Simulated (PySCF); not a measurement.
# FGe2H7Si: core binding energies at several levels of theory, part 2 of 2

PySCF 2.14.0. Atoms count from 0.

### Step 8. Core-electron binding energies: SCAN, X2C

What the job is given:

```
{"job": {"kind": "xps", "basis": "pcX-1"}, "charge": 0, "multiplicity": 1}
F      0.002602    -2.249753    -0.778760
Ge     0.132820    -0.495912    -0.794235
Si    -2.001608     0.376734    -0.172468
Ge     1.898436     0.082948     0.766498
H      0.509606    -0.134799    -2.248066
H     -3.061305    -0.036739    -1.139111
H     -1.892988     1.868889    -0.162595
H     -2.354868    -0.095616     1.199063
H      3.233757    -0.555203     0.348475
H      2.054639     1.615389     0.790209
H      1.517873    -0.401571     2.175680
```

Method: delta-SCF UKS SCAN, pcX-1 on the ionised atom, pcseg-1 elsewhere, spin-free X2C.

Output:

```text
ground state, core basis on atom 0 (F), 131 functions
  cycle   1  E = -4581.99783861  |g| = 6.88e-01
  cycle   2  E = -4581.55062761  |g| = 1.77e+00
  cycle   3  E = -4582.06933814  |g| = 8.69e-02
  cycle   4  E = -4582.07071454  |g| = 5.46e-02
  cycle   5  E = -4582.07146468  |g| = 1.63e-02
  cycle   6  E = -4582.07152996  |g| = 2.37e-03
  cycle   7  E = -4582.07153072  |g| = 5.62e-04
  cycle   8  E = -4582.07152967  |g| = 1.41e-04
  E(ground) = -4582.36307953 Eh
hole in F 1s of atom 0
  cycle   1  E = -4555.76955119  |g| = 2.58e+00
  cycle   2  E = -4555.64807025  |g| = 2.12e+00
  cycle   3  E = -4556.61962754  |g| = 3.25e-01
  cycle   4  E = -4556.64702921  |g| = 1.78e-01
  cycle   5  E = -4556.67303339  |g| = 2.45e-02
  cycle   6  E = -4556.67338679  |g| = 7.87e-03
  cycle   7  E = -4556.67343377  |g| = 1.73e-03
  cycle   8  E = -4556.67343432  |g| = 3.17e-04
  E(ion) = -4556.97261151 Eh   <S^2> = 0.7564   hole on atom = 1.000   binding energy = 690.910 eV
ground state, core basis on atom 2 (Si), 143 functions
  cycle   1  E = -4582.16946556  |g| = 1.83e-01
  cycle   2  E = -4582.16900520  |g| = 7.17e-02
  cycle   3  E = -4582.16801025  |g| = 1.02e-01
  cycle   4  E = -4582.16977016  |g| = 7.31e-03
  cycle   5  E = -4582.16977714  |g| = 1.06e-03
  cycle   6  E = -4582.16977795  |g| = 1.17e-04
  E(ground) = -4582.41647979 Eh
hole in Si 1s of atom 2
  cycle   1  E = -4513.23139814  |g| = 4.35e+00
  cycle   2  E = -4513.34003919  |g| = 2.09e+00
  cycle   3  E = -4513.89945236  |g| = 7.76e-01
  cycle   4  E = -4514.21747198  |g| = 4.40e-01
  cycle   5  E = -4514.28313428  |g| = 2.14e-01
  cycle   6  E = -4514.30180393  |g| = 3.30e-02
  cycle   7  E = -4514.30243736  |g| = 1.12e-02
  cycle   8  E = -4514.30253047  |g| = 2.58e-03
  cycle   9  E = -4514.30253275  |g| = 6.61e-04
  cycle  10  E = -4514.30253270  |g| = 1.57e-04
  E(ion) = -4514.55783207 Eh   <S^2> = 0.7524   hole on atom = 1.000   binding energy = 1846.528 eV
hole in Si 2p of atom 2
  cycle   1  E = -4577.88614192  |g| = 1.23e+00
  cycle   2  E = -4577.72247562  |g| = 1.09e+00
  cycle   3  E = -4578.16491177  |g| = 3.04e-01
  cycle   4  E = -4578.20961131  |g| = 1.79e-01
  cycle   5  E = -4578.21827997  |g| = 6.85e-02
  cycle   6  E = -4578.22090696  |g| = 9.20e-03
  cycle   7  E = -4578.22096130  |g| = 2.71e-03
  cycle   8  E = -4578.22096869  |g| = 6.30e-04
  cycle   9  E = -4578.22096579  |g| = 2.40e-04
  E(ion) = -4578.47960406 Eh   <S^2> = 0.7529   hole on atom = 1.002   binding energy = 107.128 eV
  2p3/2 = 106.911 eV   2p1/2 = 107.531 eV
```

Run time: 16 s. Hardware: 1 thread of Arm Neoverse V1, shared host; peak memory 0.46 GiB.

The holes in one table. −ε is the ground-state orbital energy:

```tsv
hole	stands for	environment	ΔSCF (eV; 2p as the shell's mean)	−ε (eV)	⟨S²⟩
F1s on F0	F0	fluorine bonded to Ge	690.91	665.2	0.756
Si1s on Si2	Si2	silicon bonded to Ge, 3 H	1846.53	1793.7	0.752
Si2p on Si2	Si2	silicon bonded to Ge, 3 H	107.12	96.6	0.753
```

With the spin-orbit splitting: Si2 2p3/2 106.91, 2p1/2 107.53 eV. The table gives each 2p level as the mean over the whole 2p shell (two parts 2p3/2, one part 2p1/2), which differs a little from the single hole in the log.

### Step 9. Core holes by ΔSCF: SCAN, X2C

Same as in step 8 but for these lines:

```diff
@@ -1,2 +1,2 @@
-{"job": {"kind": "xps", "basis": "pcX-1"}, "charge": 0, "multiplicity": 1}
+{"job": {"kind": "xps", "basis": "def2-TZVP"}, "charge": 0, "multiplicity": 1}
 F      0.002602    -2.249753    -0.778760
```

Method: delta-SCF UKS SCAN, def2-TZVP on the ionised atom, pcseg-1 elsewhere, spin-free X2C.

Output:

```text
ground state, core basis on atom 0 (F), 138 functions
  cycle   1  E = -4582.05320592  |g| = 6.90e-01
  cycle   2  E = -4581.54798989  |g| = 1.86e+00
  cycle   3  E = -4582.12951221  |g| = 7.72e-02
  cycle   4  E = -4582.13048820  |g| = 5.65e-02
  cycle   5  E = -4582.13139992  |g| = 1.29e-02
  cycle   6  E = -4582.13143904  |g| = 2.09e-03
  cycle   7  E = -4582.13143932  |g| = 5.33e-04
  cycle   8  E = -4582.13143835  |g| = 1.57e-04
  E(ground) = -4582.42237212 Eh
hole in F 1s of atom 0
  cycle   1  E = -4555.81739403  |g| = 2.47e+00
  cycle   2  E = -4555.73045755  |g| = 1.87e+00
  cycle   3  E = -4556.63942565  |g| = 3.71e-01
  cycle   4  E = -4556.68496900  |g| = 1.75e-01
  cycle   5  E = -4556.70952563  |g| = 3.15e-02
  cycle   6  E = -4556.71006649  |g| = 7.25e-03
  cycle   7  E = -4556.71010858  |g| = 1.92e-03
  cycle   8  E = -4556.71011069  |g| = 2.72e-04
  E(ion) = -4557.00967782 Eh   <S^2> = 0.7562   hole on atom = 1.000   binding energy = 691.515 eV
ground state, core basis on atom 2 (Si), 140 functions
  cycle   1  E = -4582.11473996  |g| = 9.07e-02
  cycle   2  E = -4582.11143679  |g| = 1.63e-01
  cycle   3  E = -4582.11580468  |g| = 1.67e-02
  cycle   4  E = -4582.11585311  |g| = 1.38e-03
  cycle   5  E = -4582.11584989  |g| = 4.61e-04
  E(ground) = -4582.36338002 Eh
hole in Si 1s of atom 2
  cycle   1  E = -4513.15692580  |g| = 2.95e+00
  cycle   2  E = -4513.08421102  |g| = 1.73e+00
  cycle   3  E = -4513.72345556  |g| = 7.19e-01
  cycle   4  E = -4514.06915120  |g| = 3.17e-01
  cycle   5  E = -4514.09016744  |g| = 1.97e-01
  cycle   6  E = -4514.10739621  |g| = 1.87e-02
  cycle   7  E = -4514.10759289  |g| = 7.79e-03
  cycle   8  E = -4514.10764088  |g| = 1.26e-03
  cycle   9  E = -4514.10764164  |g| = 6.12e-04
  cycle  10  E = -4514.10763803  |g| = 2.19e-04
  E(ion) = -4514.36340251 Eh   <S^2> = 0.7523   hole on atom = 1.000   binding energy = 1850.374 eV
hole in Si 2p of atom 2
  cycle   1  E = -4577.82981334  |g| = 1.18e+00
  cycle   2  E = -4577.59985765  |g| = 1.05e+00
  cycle   3  E = -4578.08157831  |g| = 3.51e-01
  cycle   4  E = -4578.14868272  |g| = 1.78e-01
  cycle   5  E = -4578.15651120  |g| = 7.59e-02
  cycle   6  E = -4578.15961445  |g| = 1.13e-02
  cycle   7  E = -4578.15970057  |g| = 1.95e-03
  cycle   8  E = -4578.15970356  |g| = 7.39e-04
  cycle   9  E = -4578.15970157  |g| = 2.24e-04
  E(ion) = -4578.41975284 Eh   <S^2> = 0.7527   hole on atom = 1.003   binding energy = 107.312 eV
  2p3/2 = 107.101 eV   2p1/2 = 107.712 eV
```

Run time: 17 s. Hardware: 1 thread of Arm Neoverse V1, shared host; peak memory 0.46 GiB.

Binding energies by hole, beside the orbital energy of the ground state; the difference holds orbital relaxation and, for a density functional, its self-interaction error:

```tsv
hole	stands for	environment	ΔSCF (eV; 2p as the shell's mean)	−ε (eV)	⟨S²⟩
F1s on F0	F0	fluorine bonded to Ge	691.51	665.7	0.756
Si1s on Si2	Si2	silicon bonded to Ge, 3 H	1850.37	1794.7	0.752
Si2p on Si2	Si2	silicon bonded to Ge, 3 H	107.30	96.7	0.753
```

With the spin-orbit splitting: Si2 2p3/2 107.10, 2p1/2 107.71 eV. The table gives each 2p level as the mean over the whole 2p shell (two parts 2p3/2, one part 2p1/2), which differs a little from the single hole in the log.

### Step 10. Core holes by ΔSCF: SCAN, non-relativistic

Same as in step 9 but for these lines:

```diff
@@ -1,2 +1,2 @@
-{"job": {"kind": "xps", "basis": "def2-TZVP"}, "charge": 0, "multiplicity": 1}
+{"job": {"kind": "xps", "x2c": false}, "charge": 0, "multiplicity": 1}
 F      0.002602    -2.249753    -0.778760
```

Method: delta-SCF UKS SCAN, pcX-2 on the ionised atom, pcseg-1 elsewhere, non-relativistic.

Output:

```text
ground state, core basis on atom 0 (F), 152 functions
  cycle   1  E = -4546.96039418  |g| = 7.29e-01
  cycle   2  E = -4546.44912072  |g| = 1.89e+00
  cycle   3  E = -4547.04321654  |g| = 1.15e-01
  cycle   4  E = -4547.04554666  |g| = 6.87e-02
  cycle   5  E = -4547.04674624  |g| = 1.67e-02
  cycle   6  E = -4547.04680165  |g| = 3.48e-03
  cycle   7  E = -4547.04680745  |g| = 7.49e-04
  cycle   8  E = -4547.04680808  |g| = 2.32e-04
  E(ground) = -4547.33463707 Eh
hole in F 1s of atom 0
  cycle   1  E = -4520.75851719  |g| = 2.58e+00
  cycle   2  E = -4520.64351223  |g| = 2.15e+00
  cycle   3  E = -4521.62639954  |g| = 3.17e-01
  cycle   4  E = -4521.64979653  |g| = 1.79e-01
  cycle   5  E = -4521.67549073  |g| = 2.55e-02
  cycle   6  E = -4521.67589229  |g| = 9.15e-03
  cycle   7  E = -4521.67595119  |g| = 1.99e-03
  cycle   8  E = -4521.67595535  |g| = 3.98e-04
  E(ion) = -4521.97169326 Eh   <S^2> = 0.7569   hole on atom = 1.000   binding energy = 690.161 eV
ground state, core basis on atom 2 (Si), 163 functions
  cycle   1  E = -4547.03973199  |g| = 8.23e-02
  cycle   2  E = -4547.03672654  |g| = 1.55e-01
  cycle   3  E = -4547.04069443  |g| = 8.58e-03
  cycle   4  E = -4547.04071132  |g| = 2.64e-03
  cycle   5  E = -4547.04071432  |g| = 4.12e-04
  E(ground) = -4547.28542519 Eh
hole in Si 1s of atom 2
  cycle   1  E = -4478.27062967  |g| = 4.32e+00
  cycle   2  E = -4478.26901793  |g| = 2.14e+00
  cycle   3  E = -4478.86769517  |g| = 8.29e-01
  cycle   4  E = -4479.24757513  |g| = 4.53e-01
  cycle   5  E = -4479.31280455  |g| = 2.34e-01
  cycle   6  E = -4479.33480952  |g| = 3.49e-02
  cycle   7  E = -4479.33539847  |g| = 1.30e-02
  cycle   8  E = -4479.33551913  |g| = 3.11e-03
  cycle   9  E = -4479.33552830  |g| = 7.96e-04
  cycle  10  E = -4479.33552734  |g| = 2.66e-04
  E(ion) = -4479.58739666 Eh   <S^2> = 0.7526   hole on atom = 1.000   binding energy = 1842.157 eV
hole in Si 2p of atom 2
  cycle   1  E = -4542.75959320  |g| = 1.23e+00
  cycle   2  E = -4542.55229201  |g| = 1.12e+00
  cycle   3  E = -4543.03177645  |g| = 3.21e-01
  cycle   4  E = -4543.08209671  |g| = 1.85e-01
  cycle   5  E = -4543.09098344  |g| = 7.54e-02
  cycle   6  E = -4543.09397711  |g| = 1.07e-02
  cycle   7  E = -4543.09404221  |g| = 3.40e-03
  cycle   8  E = -4543.09405064  |g| = 6.79e-04
  cycle   9  E = -4543.09405326  |g| = 3.02e-04
  E(ion) = -4543.35025913 Eh   <S^2> = 0.7530   hole on atom = 1.002   binding energy = 107.081 eV
  2p3/2 = 106.869 eV   2p1/2 = 107.484 eV
```

Wall time 17 s (1 thread of Arm Neoverse V1, shared host); peak memory 0.47 GiB.

The holes in one table. −ε is the ground-state orbital energy:

```tsv
hole	stands for	environment	ΔSCF (eV; 2p as the shell's mean)	−ε (eV)	⟨S²⟩
F1s on F0	F0	fluorine bonded to Ge	690.16	665.0	0.757
Si1s on Si2	Si2	silicon bonded to Ge, 3 H	1842.16	1789.5	0.753
Si2p on Si2	Si2	silicon bonded to Ge, 3 H	107.07	96.6	0.753
```

With the spin-orbit splitting: Si2 2p3/2 106.87, 2p1/2 107.48 eV. The table gives each 2p level as the mean over the whole 2p shell (two parts 2p3/2, one part 2p1/2), which differs a little from the single hole in the log.

### Step 11. Results

The summary covers parts 1 to 2.

| quantity | value |
| --- | --- |
| point group | C1 |
| rotational constants (main isotopes) | 3.03, 1.11, 0.90 GHz |
| F1s binding energies, SCAN/pcX-2 | F0 690.75 eV |
| Si1s binding energies, SCAN/pcX-2 | Si2 1846.51 eV |
| Si2p binding energies, SCAN/pcX-2 | Si2 107.03 eV |
| F1s binding energies, B3LYP/pcX-2 | F0 690.45 eV |
| Si1s binding energies, B3LYP/pcX-2 | Si2 1845.14 eV |
| Si2p binding energies, B3LYP/pcX-2 | Si2 106.96 eV |
| F1s binding energies, PBE0/pcX-2 | F0 689.82 eV |
| Si1s binding energies, PBE0/pcX-2 | Si2 1844.32 eV |
| Si2p binding energies, PBE0/pcX-2 | Si2 106.65 eV |
| F1s binding energies, PBE/pcX-2 | F0 689.63 eV |
| Si1s binding energies, PBE/pcX-2 | Si2 1843.15 eV |
| Si2p binding energies, PBE/pcX-2 | Si2 106.29 eV |
| F1s binding energies, HF/pcX-2 | F0 689.85 eV |
| Si1s binding energies, HF/pcX-2 | Si2 1847.44 eV |
| Si2p binding energies, HF/pcX-2 | Si2 106.52 eV |
| F1s binding energies, SCAN/pcX-1 | F0 690.91 eV |
| Si1s binding energies, SCAN/pcX-1 | Si2 1846.53 eV |
| Si2p binding energies, SCAN/pcX-1 | Si2 107.12 eV |
| F1s binding energies, SCAN/def2-TZVP | F0 691.51 eV |
| Si1s binding energies, SCAN/def2-TZVP | Si2 1850.37 eV |
| Si2p binding energies, SCAN/def2-TZVP | Si2 107.30 eV |
| F1s binding energies, SCAN/pcX-2, non-relativistic | F0 690.16 eV |
| Si1s binding energies, SCAN/pcX-2, non-relativistic | Si2 1842.16 eV |
| Si2p binding energies, SCAN/pcX-2, non-relativistic | Si2 107.07 eV |

Single values in the summary come from the first sound run of each kind (SCAN/pcX-2), which need not be the best level. The start of the PBE0/def2-SVP relaxation was shaken at random by about 0.01 Å, so part of the energy gained, and of the first lengths quoted, undoes that. Relaxing lowered the energy by 0.320 eV in 7 steps; the close pair that moved most is Ge3–H8, from 1.464 to 1.538 Å. No frequency check was run at this level, so the end point may be a saddle.
